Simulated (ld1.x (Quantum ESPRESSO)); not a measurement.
# Er, PAW: a sweep of the rcutus of the p waves

Aim: generate and test one potential in full, then change the rcutus of the p waves and see what happens to hardness, ghosts and transferability.

The numbers are computed with ld1.x (Quantum ESPRESSO) 7.5 (LDA (PZ), fully relativistic, spin-unpolarised reference atom).

3 further runs of the same task are left out: 1 that didn't finish, 2 set aside as unsound or not needed.

## 1. The atom and the settings

The settings as typed:

```
element                 : erbium (Er, Z = 68)
type                    : PAW
frozen core             : [Kr] 4d10
valence charge          : 22
reference configuration : 4f11.5 5s2 5p6 5d0.5 6s2 6p0
partial waves           : 5s (bound): rcut 1.65, rcutus 2.15 bohr; 6s (bound): rcut 1.65, rcutus 2.15 bohr; 5p (bound): rcut 2.10, rcutus 2.95 bohr; 6p (bound, empty): rcut 2.10, rcutus 2.95 bohr; 5d (bound): rcut 2.60, rcutus 3.60 bohr; 5d channel at 0.6 Ry: rcut 2.60, rcutus 3.60 bohr; 4f (bound): rcut 1.10, rcutus 1.30 bohr; 4f channel at 2.2 Ry: rcut 1.10, rcutus 1.30 bohr
local potential         : all-electron potential smoothed inside 1.80 bohr (lloc = -1)
core correction         : not asked for
augmentation charge     : GAUSS, radius 1.10 bohr
```

An earlier all-electron run gives the scale for the radii.

All-electron outer shells of the reference configuration (LDA (PZ), scalar-relativistic, ld1.x):

| shell | level (eV) | outermost node (bohr) | outermost maximum (bohr) |
| --- | --- | --- | --- |
| 4p | -317.56 | 0.27 | 0.49 |
| 4d | -168.73 | 0.25 | 0.51 |
| 5s | -54.13 | 0.60 | 1.11 |
| 5p | -28.25 | 0.65 | 1.26 |
| 4f | -6.44 | – | 0.51 |
| 6s | -4.32 | 1.50 | 3.22 |
| 5d | -1.69 | 0.73 | 2.00 |
| 6p | -1.32 | 1.84 | 4.56 |

## 2. The first potential

Er.in reads:

```
 &input
   title='Er', zed=68., rel=2, dft='PZ', iswitch=3,
   config='[Xe] 4f11.5 5d0.5 6s2 6p0', rel_dist='average',
   nld=7, rlderiv=3.90, eminld=-6.0, emaxld=5.0, deld=0.02
 /
 &inputp
   pseudotype=3, lpaw=.true., tm=.true., lloc=-1, rcloc=1.80,
   nlcc=.false.,
   which_augfun='GAUSS', rmatch_augfun=1.10,
   file_pseudopw='Er.UPF', file_wfcaegen='ae.wfc', file_wfcncgen='nc.wfc', file_beta='beta', file_chi='chi', file_wfcusgen='us.wfc'
 /
8
5S  1  0   2.00   0.00  1.65  2.15  0.0
6S  2  0   2.00   0.00  1.65  2.15  0.0
5P  2  1   6.00   0.00  2.10  2.95  0.0
6P  3  1   0.00   0.00  2.10  2.95  0.0
5D  3  2   0.50   0.00  2.60  3.60  0.0
5D  3  2   0.00   0.60  2.60  3.60  0.0
4F  4  3  11.50   0.00  1.10  1.30  0.0
4F  4  3   0.00   2.20  1.10  1.30  0.0
 &test
   configts(1)='4f11.5 5s2 5p6 5d0.5 6s2 6p0'
 /
```

Run with:

```sh
$ ld1.x < Er.in > Er.out
```

The output, Er.out (without the banner and most projector matrices):

```text
     Program LD1 v.7.5
     --------------------------- All-electron run ----------------------------

     Er
     dirac relativistic calculation

     atomic number is 68.00
     dft =PZ   lsd =0 sic =0 latt =0  beta=0.20 tr2=1.0E-14
     Exchange-correlation= PZ
                           (   1   1   0   0   0   0   0)
     mesh =1267 r(mesh) = 100.03222 a.u. xmin = -7.00 dx = 0.01250
     1 Ry =  13.60569312 eV, c = 137.03599908

     n l j   nl                  e(Ry)          e(Ha)          e(eV)
     Spin orbit split results
     1 0 0.5 1S 1( 2.00)     -4208.5805     -2104.2902    -57260.6546
     2 0 0.5 2S 1( 2.00)      -706.9208      -353.4604     -9618.1471
     2 1 0.5 2P 1( 2.00)      -673.5409      -336.7705     -9163.9910
     2 1 1.5 2P 1( 4.00)      -606.2266      -303.1133     -8248.1328
     3 0 0.5 3S 1( 2.00)      -158.5706       -79.2853     -2157.4630
     3 1 0.5 3P 1( 2.00)      -143.8992       -71.9496     -1957.8484
     3 1 1.5 3P 1( 4.00)      -129.7671       -64.8835     -1765.5709
     4 0 0.5 4S 1( 2.00)       -31.4496       -15.7248      -427.8938
     4 1 0.5 4P 1( 2.00)       -25.5885       -12.7942      -348.1487
     4 1 1.5 4P 1( 4.00)       -22.3890       -11.1945      -304.6183
     3 2 1.5 3D 1( 4.00)      -104.5969       -52.2984     -1423.1128
     3 2 2.5 3D 1( 6.00)      -101.5058       -50.7529     -1381.0571
     5 0 0.5 5S 1( 2.00)        -3.9703        -1.9852       -54.0191
     5 1 0.5 5P 1( 2.00)        -2.3681        -1.1841       -32.2198
     5 1 1.5 5P 1( 4.00)        -1.9588        -0.9794       -26.6509
     4 2 1.5 4D 1( 4.00)       -12.7260        -6.3630      -173.1455
     4 2 2.5 4D 1( 6.00)       -12.1438        -6.0719      -165.2245
     4 3 2.5 4F 1( 4.93)        -0.5181        -0.2591        -7.0495
     4 3 3.5 4F 1( 6.57)        -0.4358        -0.2179        -5.9293
     5 2 1.5 5D 1( 0.20)        -0.1361        -0.0680        -1.8516
     5 2 2.5 5D 1( 0.30)        -0.1175        -0.0588        -1.5989
     6 0 0.5 6S 1( 2.00)        -0.3178        -0.1589        -4.3244
     6 1 0.5 6P 1( 0.00)        -0.1120        -0.0560        -1.5240
     6 1 1.5 6P 1( 0.00)        -0.0913        -0.0457        -1.2428
     Averaged results
     1 0     1S 1( 2.00)     -4208.5805     -2104.2902    -57260.6546
     2 0     2S 1( 2.00)      -706.9208      -353.4604     -9618.1471
     2 1     2P 1( 6.00)      -628.6647      -314.3323     -8553.4189
     3 0     3S 1( 2.00)      -158.5706       -79.2853     -2157.4630
     3 1     3P 1( 6.00)      -134.4778       -67.2389     -1829.6634
     4 0     4S 1( 2.00)       -31.4496       -15.7248      -427.8938
     4 1     4P 1( 6.00)       -23.4555       -11.7278      -319.1285
     3 2     3D 1(10.00)      -102.7422       -51.3711     -1397.8794
     5 0     5S 1( 2.00)        -3.9703        -1.9852       -54.0191
     5 1     5P 1( 6.00)        -2.0952        -1.0476       -28.5072
     4 2     4D 1(10.00)       -12.3766        -6.1883      -168.3929
     4 3     4F 1(11.50)        -0.4711        -0.2355        -6.4093
     5 2     5D 1( 0.50)        -0.1249        -0.0625        -1.7000
     6 0     6S 1( 2.00)        -0.3178        -0.1589        -4.3244
     6 1     6P 1( 0.00)        -0.0982        -0.0491        -1.3366

     final scf error:  6.8E-15 reached in  31 iterations

     Etot =  -26182.754702 Ry,  -13091.377351 Ha, -356234.525596 eV

     Ekin =   28898.118106 Ry,   14449.059053 Ha,  393178.926778 eV
     Encl =  -64790.846454 Ry,  -32395.423227 Ha, -881524.374027 eV
     Eh   =   10251.457218 Ry,    5125.728609 Ha,  139478.180973 eV
     Exc  =    -541.483573 Ry,    -270.741786 Ha,   -7367.259320 eV

     normalization and overlap integrals

     s(1S/1S) =  1.000000  <r> =   0.0204  <r2> =    0.0006  r(max) =   0.0128
     s(2S/2S) =  1.000000  <r> =   0.0859  <r2> =    0.0088  r(max) =   0.0738
     s(2P/2P) =  1.000000  <r> =   0.0715  <r2> =    0.0063  r(max) =   0.0553
     s(2P/2P) =  1.000000  <r> =   0.0788  <r2> =    0.0076  r(max) =   0.0611
     s(3S/3S) =  1.000000  <r> =   0.2251  <r2> =    0.0581  r(max) =   0.2081
     s(3P/3P) =  1.000000  <r> =   0.2148  <r2> =    0.0537  r(max) =   0.1955
     s(3P/3P) =  1.000000  <r> =   0.2285  <r2> =    0.0606  r(max) =   0.2081
     s(4S/4S) =  1.000000  <r> =   0.5081  <r2> =    0.2918  r(max) =   0.4750
     s(4P/4P) =  1.000000  <r> =   0.5169  <r2> =    0.3046  r(max) =   0.4750
     s(4P/4P) =  1.000000  <r> =   0.5486  <r2> =    0.3428  r(max) =   0.5056
     s(3D/3D) =  1.000000  <r> =   0.2013  <r2> =    0.0477  r(max) =   0.1641
     s(3D/3D) =  1.000000  <r> =   0.2056  <r2> =    0.0496  r(max) =   0.1683
     s(5S/5S) =  1.000000  <r> =   1.2450  <r2> =    1.7476  r(max) =   1.1113
     s(5P/5P) =  1.000000  <r> =   1.4038  <r2> =    2.2468  r(max) =   1.2129
     s(5P/5P) =  1.000000  <r> =   1.5161  <r2> =    2.6251  r(max) =   1.2911
     s(4D/4D) =  1.000000  <r> =   0.5767  <r2> =    0.3866  r(max) =   0.5056
     s(4D/4D) =  1.000000  <r> =   0.5880  <r2> =    0.4017  r(max) =   0.5184
     s(4F/4F) =  1.000000  <r> =   0.7918  <r2> =    0.8478  r(max) =   0.5056
     s(4F/4F) =  1.000000  <r> =   0.8099  <r2> =    0.8954  r(max) =   0.5120
     s(5D/5D) =  1.000000  <r> =   3.0105  <r2> =   11.5521  r(max) =   1.9503
     s(5D/5D) =  1.000000  <r> =   3.1739  <r2> =   12.8864  r(max) =   2.0248
     s(6S/6S) =  1.000000  <r> =   3.8447  <r2> =   16.8609  r(max) =   3.2155
     s(6P/6P) =  1.000000  <r> =   5.2592  <r2> =   32.0010  r(max) =   4.2866
     s(6P/6P) =  1.000000  <r> =   5.6873  <r2> =   37.4153  r(max) =   4.6205

     ------------------------ End of All-electron run ------------------------

     --------------------- Generating PAW atomic setup --------------------

      Generating local potential from pseudized AE potential:
      Matching radius rcloc =   1.8000

      Local pseudo, rcloc= 1.787 Estimated cut-off energy=     7.81 Ry

      Computing core charge for PAW:

       r > 0.68 : true rho core
       r < 0.68 : rho core = a sin(br)/r    a=  68.41  b=   3.77

      Integrated core pseudo-charge :  17.49

     Fully relativistic calculation: |psi|^2

     Wfc 5S LC norm =  0.99969111 SC norm =  0.00030889 missing  0.00000000
     Speed at rcutus      0.499 a.u.,  v/c =  0.003638,  (v/c)^2 = -0.00001323

     Wfc 6S LC norm =  0.99996879 SC norm =  0.00003002 missing  0.00000118
     Speed at rcutus      0.455 a.u.,  v/c =  0.003317,  (v/c)^2 =  0.00001101

     Wfc 5P LC norm =  0.99975790 SC norm =  0.00024210 missing  0.00000000
     Speed at rcutus      0.201 a.u.,  v/c =  0.001464,  (v/c)^2 = -0.00000214

     Wfc 5P LC norm =  0.99979149 SC norm =  0.00020850 missing  0.00000001
     Speed at rcutus      0.224 a.u.,  v/c =  0.001638,  (v/c)^2 = -0.00000268

     Wfc 6P LC norm =  0.99998423 SC norm =  0.00001566 missing  0.00000011
     Speed at rcutus      0.319 a.u.,  v/c =  0.002327,  (v/c)^2 =  0.00000542

     Wfc 6P LC norm =  0.99998640 SC norm =  0.00001160 missing  0.00000200
     Speed at rcutus      0.270 a.u.,  v/c =  0.001972,  (v/c)^2 =  0.00000389

     Wfc 5D LC norm =  0.99994186 SC norm =  0.00005813 missing  0.00000001
     Speed at rcutus      0.280 a.u.,  v/c =  0.002044,  (v/c)^2 =  0.00000418

     Wfc 5D LC norm =  0.99994752 SC norm =  0.00005076 missing  0.00000173
     Speed at rcutus      0.292 a.u.,  v/c =  0.002131,  (v/c)^2 =  0.00000454

     Wfc 4F LC norm =  0.99934476 SC norm =  0.00065524 missing  0.00000000
     Speed at rcutus      1.250 a.u.,  v/c =  0.009120,  (v/c)^2 =  0.00008318

     Wfc 4F LC norm =  0.99936168 SC norm =  0.00063830 missing  0.00000001
     Speed at rcutus      1.281 a.u.,  v/c =  0.009351,  (v/c)^2 =  0.00008745
      Wfc-us  5S rcutus= 2.129  Estimated cut-off energy=    12.33 Ry
      Wfc-us  6S rcutus= 2.129  Estimated cut-off energy=    25.05 Ry
      Wfc-us  5P rcutus= 2.946  Estimated cut-off energy=    10.29 Ry
      Wfc-us  5P rcutus= 2.946  Estimated cut-off energy=    10.14 Ry
      Wfc-us  6P rcutus= 2.946  Estimated cut-off energy=     7.90 Ry
      Wfc-us  6P rcutus= 2.946  Estimated cut-off energy=    19.08 Ry
      Wfc-us  5D rcutus= 3.598  Estimated cut-off energy=     8.90 Ry
      Wfc-us  5D rcutus= 3.598  Estimated cut-off energy=     8.86 Ry
      Wfc-us  5D rcutus= 3.598  Estimated cut-off energy=    16.34 Ry
      Wfc-us  5D rcutus= 3.598  Estimated cut-off energy=    16.17 Ry
      Wfc-us  4F rcutus= 1.291  Estimated cut-off energy=    95.61 Ry
      Wfc-us  4F rcutus= 1.291  Estimated cut-off energy=    95.49 Ry
      Wfc-us  4F rcutus= 1.291  Estimated cut-off energy=   161.74 Ry
      Wfc-us  4F rcutus= 1.291  Estimated cut-off energy=   160.95 Ry

     Required augmentation: GAUSS   radius:    1.100000
     Message from routine us2paw:
     GAUSS augmentation functions are ususally harder than BESSEL; use BESSEL instead unless you have discontinuity in local potential

     Estimated PAW energy = -872.474664 Ryd

     The PAW screened D coefficients
     5.45311     3.63719     0.00000     0.00000     0.00000     0.00000
     0.00000     0.00000     0.00000     0.00000     0.00000     0.00000
     0.00000     0.00000
     3.63719     1.89036     0.00000     0.00000     0.00000     0.00000
     0.00000     0.00000     0.00000     0.00000     0.00000     0.00000
     0.00000     0.00000
     0.00000     0.00000    -1.55302     0.00000    -0.25203     0.00000
     0.00000     0.00000     0.00000     0.00000     0.00000     0.00000
     0.00000     0.00000
     0.00000     0.00000     0.00000    -0.90324     0.00000     0.89323
     0.00000     0.00000     0.00000     0.00000     0.00000     0.00000
     0.00000     0.00000
     0.00000     0.00000    -0.25203     0.00000     0.05470     0.00000
     0.00000     0.00000     0.00000     0.00000     0.00000     0.00000
     0.00000     0.00000
     0.00000     0.00000     0.00000     0.89323     0.00000     0.85208
     0.00000     0.00000     0.00000     0.00000     0.00000     0.00000
     0.00000     0.00000
     0.00000     0.00000     0.00000     0.00000     0.00000     0.00000
    -0.10056     0.00000     0.12980     0.00000     0.00000     0.00000
     0.00000     0.00000
     0.00000     0.00000     0.00000     0.00000     0.00000     0.00000
     0.00000    -0.07951     0.00000     0.11644     0.00000     0.00000
     0.00000     0.00000
     0.00000     0.00000     0.00000     0.00000     0.00000     0.00000
     0.12980     0.00000    -0.10924     0.00000     0.00000     0.00000
     0.00000     0.00000
     0.00000     0.00000     0.00000     0.00000     0.00000     0.00000
     0.00000     0.11644     0.00000    -0.05750     0.00000     0.00000
     0.00000     0.00000
     0.00000     0.00000     0.00000     0.00000     0.00000     0.00000
     0.00000     0.00000     0.00000     0.00000    -3.72711     0.00000
    -4.10454     0.00000
     0.00000     0.00000     0.00000     0.00000     0.00000     0.00000
     0.00000     0.00000     0.00000     0.00000     0.00000    -3.67818
     0.00000    -3.86217
     0.00000     0.00000     0.00000     0.00000     0.00000     0.00000
     0.00000     0.00000     0.00000     0.00000    -4.10454     0.00000
   -11.83686     0.00000
     0.00000     0.00000     0.00000     0.00000     0.00000     0.00000
     0.00000     0.00000     0.00000     0.00000     0.00000    -3.86217
     0.00000   -10.14902

     The PAW descreened D coefficients (US)
     0.20156    -2.54958     0.00000     0.00000     0.00000     0.00000
     0.00000     0.00000     0.00000     0.00000     0.00000     0.00000
     0.00000     0.00000
    -2.54958    -1.94854     0.00000     0.00000     0.00000     0.00000
     0.00000     0.00000     0.00000     0.00000     0.00000     0.00000
     0.00000     0.00000
     0.00000     0.00000    18.57515     0.00000     4.38766     0.00000
     0.00000     0.00000     0.00000     0.00000     0.00000     0.00000
     0.00000     0.00000
     0.00000     0.00000     0.00000    15.65329     0.00000    -5.34922
     0.00000     0.00000     0.00000     0.00000     0.00000     0.00000
     0.00000     0.00000
     0.00000     0.00000     4.38766     0.00000     0.39934     0.00000
     0.00000     0.00000     0.00000     0.00000     0.00000     0.00000
     0.00000     0.00000
     0.00000     0.00000     0.00000    -5.34922     0.00000    -7.97792
     0.00000     0.00000     0.00000     0.00000     0.00000     0.00000
     0.00000     0.00000
     0.00000     0.00000     0.00000     0.00000     0.00000     0.00000
     9.29301     0.00000    -0.85283     0.00000     0.00000     0.00000
     0.00000     0.00000
     0.00000     0.00000     0.00000     0.00000     0.00000     0.00000
     0.00000     8.15807     0.00000    -0.06684     0.00000     0.00000
     0.00000     0.00000
     0.00000     0.00000     0.00000     0.00000     0.00000     0.00000
    -0.85283     0.00000   -11.42691     0.00000     0.00000     0.00000
     0.00000     0.00000
     0.00000     0.00000     0.00000     0.00000     0.00000     0.00000
     0.00000    -0.06684     0.00000    -8.56686     0.00000     0.00000
     0.00000     0.00000
     0.00000     0.00000     0.00000     0.00000     0.00000     0.00000
     0.00000     0.00000     0.00000     0.00000     8.80526     0.00000
    -0.32539     0.00000
     0.00000     0.00000     0.00000     0.00000     0.00000     0.00000
     0.00000     0.00000     0.00000     0.00000     0.00000     8.60741
     0.00000     0.17916
     0.00000     0.00000     0.00000     0.00000     0.00000     0.00000
     0.00000     0.00000     0.00000     0.00000    -0.32539     0.00000
   -13.45173     0.00000
     0.00000     0.00000     0.00000     0.00000     0.00000     0.00000
     0.00000     0.00000     0.00000     0.00000     0.00000     0.17916
     0.00000   -10.97818

     ------------------- End of pseudopotential generation -------------------

     [... the all-electron block is printed once more ...]


     Computing logarithmic derivative in   3.90306
     Computing logarithmic derivative in   3.90306
     Computing the partial wave expansion
     R is outside the sphere for l=    0 j= 0.50
     R is outside the sphere for l=    0 j= 0.50
     R is outside the sphere for l=    1 j= 0.50
     R is outside the sphere for l=    1 j= 0.50
     R is outside the sphere for l=    1 j= 1.50
     R is outside the sphere for l=    1 j= 1.50
     R is outside the sphere for l=    2 j= 1.50
     R is outside the sphere for l=    2 j= 1.50
     R is outside the sphere for l=    2 j= 2.50
     R is outside the sphere for l=    2 j= 2.50
     R is outside the sphere for l=    3 j= 2.50
     R is outside the sphere for l=    3 j= 2.50
     R is outside the sphere for l=    3 j= 3.50
     R is outside the sphere for l=    3 j= 3.50

     ---------------------- Testing the pseudopotential ----------------------

     Er
     dirac relativistic calculation

     atomic number is 68.00   valence charge is 22.00
     dft = SLA  PZ   NOGX NOGC   lsd =0 sic =0 latt =0  beta=0.20 tr2=1.0E-14
     mesh =1267 r(mesh) = 100.03222 xmin = -7.00 dx = 0.01250

     n l  j  nl             e AE (Ry)       e PS (Ry)    De AE-PS (Ry)
     4 3 2.5 4F   1( 4.93)       -0.51813       -0.51813        0.00000
     4 3 3.5 4F   1( 6.57)       -0.43579       -0.43580        0.00001
     1 0 0.5 5S   1( 2.00)       -3.97033       -3.97033        0.00000
     2 1 0.5 5P   1( 2.00)       -2.36811       -2.36811        0.00000
     2 1 1.5 5P   1( 4.00)       -1.95880       -1.95881        0.00000
     3 2 1.5 5D   1( 0.20)       -0.13609       -0.13609        0.00000
     3 2 2.5 5D   1( 0.30)       -0.11752       -0.11752        0.00000
     2 0 0.5 6S   1( 2.00)       -0.31783       -0.31783       -0.00000
     3 1 0.5 6P   1( 0.00)       -0.11201       -0.11201       -0.00000
     3 1 1.5 6P   1( 0.00)       -0.09135       -0.09135        0.00000

     eps = 2.3E-15  iter = 10

     Etot =  -26182.754702 Ry,  -13091.377351 Ha, -356234.525596 eV
     Etotps =  -872.474666 Ry,    -436.237333 Ha,  -11870.622561 eV

     Ekin =     720.586472 Ry,     360.293236 Ha,    9804.078406 eV
     Encl =   -1421.061621 Ry,    -710.530810 Ha,  -19334.528317 eV
     Ehrt =     369.484048 Ry,     184.742024 Ha,    5027.086567 eV
     Ecxc =    -541.483565 Ry,    -270.741783 Ha,   -7367.259217 eV

     ---------------------- End of pseudopotential test ----------------------
```

Run time: 2.4 s. Hardware: 1 thread, shared host. (Generation and the later configuration tests together.)

## 3. Configuration tests

Er.test.in reads:

```
 &input
   title='Er', zed=68., rel=2, dft='PZ', iswitch=2,
   config='[Xe] 4f11.5 5d0.5 6s2 6p0', rel_dist='average'
 /
 &test
   file_pseudo='Er.UPF', nconf=8,
   configts(1)='4f11.5 5s2 5p6 5d0.5 6s2 6p0',
   configts(2)='4f12 5s2 5p6 5d0 6s2 6p0',
   configts(3)='4f12 5s2 5p6 5d0 6s1 6p0',
   configts(4)='4f12 5s2 5p6 5d0 6s0 6p0',
   configts(5)='4f11 5s2 5p6 5d0 6s2 6p0',
   configts(6)='4f13 5s2 5p6 5d0 6s0 6p0',
   configts(7)='4f12 5s2 5p6 5d0 6s1 6p1',
   configts(8)='4f11 5s2 5p6 5d1 6s1 6p0'
 /
```

Run with:

```sh
$ ld1.x < Er.test.in > Er.test.out
```

Er.test.out, the pseudopotential blocks:

```text
     ---------------------- Testing the pseudopotential ----------------------

     Er
     dirac relativistic calculation

     atomic number is 68.00   valence charge is 22.00
     dft =SLA  PZ   NOGX NOGC   lsd =0 sic =0 latt =0  beta=0.20 tr2=1.0E-14
     mesh =1267 r(mesh) = 100.03222 xmin = -7.00 dx = 0.01250

     n l  j  nl             e AE (Ry)       e PS (Ry)    De AE-PS (Ry)
     4 3 2.5 4F   1( 4.93)       -0.51813       -0.51813        0.00000
     4 3 3.5 4F   1( 6.57)       -0.43579       -0.43580        0.00001
     1 0 0.5 5S   1( 2.00)       -3.97033       -3.97033        0.00000
     2 1 0.5 5P   1( 2.00)       -2.36811       -2.36811        0.00000
     2 1 1.5 5P   1( 4.00)       -1.95880       -1.95881        0.00000
     3 2 1.5 5D   1( 0.20)       -0.13609       -0.13609        0.00000
     3 2 2.5 5D   1( 0.30)       -0.11752       -0.11752        0.00000
     2 0 0.5 6S   1( 2.00)       -0.31783       -0.31783       -0.00000
     3 1 0.5 6P   1( 0.00)       -0.11201       -0.11201       -0.00000
     3 1 1.5 6P   1( 0.00)       -0.09135       -0.09135        0.00000

     eps = 2.3E-15  iter = 10

     Etot =  -26182.754702 Ry,  -13091.377351 Ha, -356234.525595 eV
     Etotps =  -872.474666 Ry,    -436.237333 Ha,  -11870.622561 eV

     Ekin =     720.586472 Ry,     360.293236 Ha,    9804.078406 eV
     Encl =   -1421.061620 Ry,    -710.530810 Ha,  -19334.528317 eV
     Ehrt =     369.484048 Ry,     184.742024 Ha,    5027.086567 eV
     Ecxc =    -541.483565 Ry,    -270.741783 Ha,   -7367.259217 eV

     ---------------------- End of pseudopotential test ----------------------
```

7 tests gave no usable energy difference (4f12 5s2 5p6 5d0 6s2 6p0; 4f12 5s2 5p6 5d0 6s1 6p0; 4f12 5s2 5p6 5d0 6s0 6p0; 4f11 5s2 5p6 5d0 6s2 6p0; others); the test run stopped with "negative rho".

(Continued in part 2 of 3.)
